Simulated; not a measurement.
# LiFe5 (element-swapped structure): how the settings move a single-point run

How sensitive is a single-point run of LiFe5 (element-swapped structure) to its settings? A reference run comes first, then four runs with altered input.

Computed with an electronic-structure code (reference: DFT r2SCAN, plane waves, PAW, scalar-relativistic, collinear spin, unless a step's input says otherwise).

### 1 The structure to begin with

It takes space group P6/mmm (No. 191, hexagonal). Conventional cell: a = 4.796 Å, b = 4.796 Å, c = 3.726 Å, α = 90.00°, β = 90.00°, γ = 120.00°. Around Fe (site symmetry -6m2) lie 6 Fe at 2.32 Å. Around Li (site symmetry 6/mmm) lie 18 Fe at 2.77 to 3.04 Å. Around Fe (site symmetry mmm) lie 8 Fe at 2.32 to 2.40 Å.

Coordinates:

```cif
data_structure
_symmetry_space_group_name_H-M 'P6/mmm'
_symmetry_Int_Tables_number 191
_cell_length_a 4.7956
_cell_length_b 4.7956
_cell_length_c 3.7265
_cell_angle_alpha 90.000
_cell_angle_beta 90.000
_cell_angle_gamma 120.000
_cell_volume 74.22
loop_
_atom_site_label
_atom_site_type_symbol
_atom_site_symmetry_multiplicity
_atom_site_Wyckoff_symbol
_atom_site_fract_x
_atom_site_fract_y
_atom_site_fract_z
_atom_site_occupancy
Fe1 Fe 2 c 0.33333 0.66667 0.00000 1
Li1 Li 1 a 0.00000 0.00000 0.00000 1
Fe2 Fe 3 g 0.50000 0.00000 0.50000 1
```

### 2 The reference run

input.yaml reads:

```yaml
crystal:
  lattice:
    - [2.39781172, 4.15312863, 0.0]
    - [-2.39781172, 4.15312863, 0.0]
    - [0.0, 0.0, 3.72648788]
  atoms:
    - { symbol: Fe, position: [0.3333, 0.3334, 0.0], spin: 2.4 }
    - { symbol: Fe, position: [0.6666, 0.6667, 0.0], spin: 2.4 }
    - { symbol: Li, position: [0.0, 0.0, 0.0] }
    - { symbol: Fe, position: [0.5, 0.5, 0.5], spin: 2.5 }
    - { symbol: Fe, position: [0.5, 0.0, 0.5], spin: 2.5 }
    - { symbol: Fe, position: [0.0, 0.5, 0.5], spin: 2.5 }
kpoints:
  mp_grid: { grid: [4, 4, 5], shift: [0, 0, 0] }
magnetization:
  spin_polarized: true
scf:
  occupations: { method: fermi_dirac, width: 0.0669 }
hamiltonian:
  pseudopotentials: { kind: paw }
  xc: r2scan
basis:
  ecutwfc: 500
output:
  forces: true
  stress: true
  eigenvalues: true
```

Command:

```
$ dft run input.yaml --threads 1 --pin off --max-ram 2560MiB --backend cpu --events-out ev --progress --plain --runs-dir out
```

What it wrote, cut to the lines that bear on the results:

```text
Warning: RAYON_NUM_THREADS=1 ignored (pool sized by the plan → 1); use --threads N
[...]
Pseudopotentials: kind: paw
Pseudopotential: Fe, paw, valence charge 16, recommended cutoff 500 eV (meta_gga), Fe.paw
Pseudopotential: Li, paw, valence charge 3, recommended cutoff 500 eV (meta_gga), Li.paw
Functional definition: r2SCAN
[...]
Crystal: 6 atoms, lattice volume = 74.220 Å³
Basis set: ecut = 500 eV, 1879 PW (Γ), exchange–correlation on 144×144×120 points (64 copies of the dense FFT grid, shifted against one another)
Bands: 58, of which v1, the nominal top of the filled ones, is band 42 counted from 1 (41 counted from 0)
Symmetry: 4 space group operations
[...]
Free energy (F): -22631.616205 eV
[...]
E sigma→0 (E₀):  -22631.569485 eV
Entropy (-TS):   -0.093441 eV (-15.573 meV/atom)
Fermi energy:    14.203143 eV
[...]
--- Forces (eV/Å), atoms counted from 1 ---
  atom   1  Fe     0.00116867    -0.00077719     0.00000000
  atom   2  Fe     0.00116867     0.00077719    -0.00000000
  atom   3  Li    -0.00047745     0.00000000     0.00000000
  atom   4  Fe     0.00010159     0.00000000    -0.00000000
  atom   5  Fe    -0.00098034     0.00062496     0.00000000
  atom   6  Fe    -0.00098034    -0.00062496     0.00000000
[...]
--- Stress (GPa, compression-positive) ---
       15.212510       0.000000      -0.000000
        0.000000      15.217724       0.000000
       -0.000000       0.000000      24.415598
  P = ⅓ Tr σ = 18.2819 GPa (182.819 kbar)
--- Band table (eV; the first three rows and the last of 42) ---
[...]
```

Wall time 37 s (1 thread of AMD EPYC 9R45 (Zen 5), shared host); peak memory 0.68 GiB.

### 3 Changing settings: n_extra_bands 8, scf.algorithm direct_min

Edit input.yaml of step 2 so:

```diff
@@ -18,2 +18,4 @@
   occupations: { method: fermi_dirac, width: 0.0669 }
+  n_extra_bands: 8
+  algorithm: direct_min
 hamiltonian:
```

Command:

```
$ dft run input.yaml --threads 1 --pin off --max-ram 2560MiB --backend cpu --events-out ev --progress --plain --runs-dir out
```

What it wrote, cut to the lines that bear on the results:

```text
Warning: the band count 50 (scf.n_extra_bands) hosts the net moment |M| = 12.3000 μB (N_el = 83) but caps the reachable moment at 2·n_bands − N_el = 17.0000 μB, below the 58 bands that the automatic rule leaves for it — a moment growing past the seed, or the majority channel's smearing [...]
Warning: RAYON_NUM_THREADS=1 ignored (pool sized by the plan → 1); use --threads N
scf.n_extra_bands = 8 over 42 filled bands (N_el = 83.0): the run solves 50 bands
[...]
Pseudopotentials: kind: paw
Pseudopotential: Fe, paw, valence charge 16, recommended cutoff 500 eV (meta_gga), Fe.paw
[...]
Fermi energy:    14.203102 eV
[...]
--- Forces (eV/Å), atoms counted from 1 ---
  atom   1  Fe     0.00117043    -0.00080357     0.00000000
  atom   2  Fe     0.00117043     0.00080357    -0.00000000
  atom   3  Li    -0.00048019     0.00000000     0.00000000
  atom   4  Fe     0.00010432     0.00000000    -0.00000000
  atom   5  Fe    -0.00098084     0.00062686     0.00000000
  atom   6  Fe    -0.00098084    -0.00062686     0.00000000
[...]
--- Stress (GPa, compression-positive) ---
       15.209475       0.000000      -0.000000
        0.000000      15.214841       0.000000
       -0.000000       0.000000      24.413645
  P = ⅓ Tr σ = 18.2793 GPa (182.793 kbar)
--- Band table (eV; the first three rows and the last of 42) ---
[...]
```

Wall time 88 s (1 thread of AMD EPYC 9R45 (Zen 5), shared host); peak memory 0.94 GiB.

The changed band count and solver doesn't alter the result here (within 0.5 meV/atom). Cost: 15 SCF cycles against 22, 88 s against 37 s.

[end of part 1 of 4]
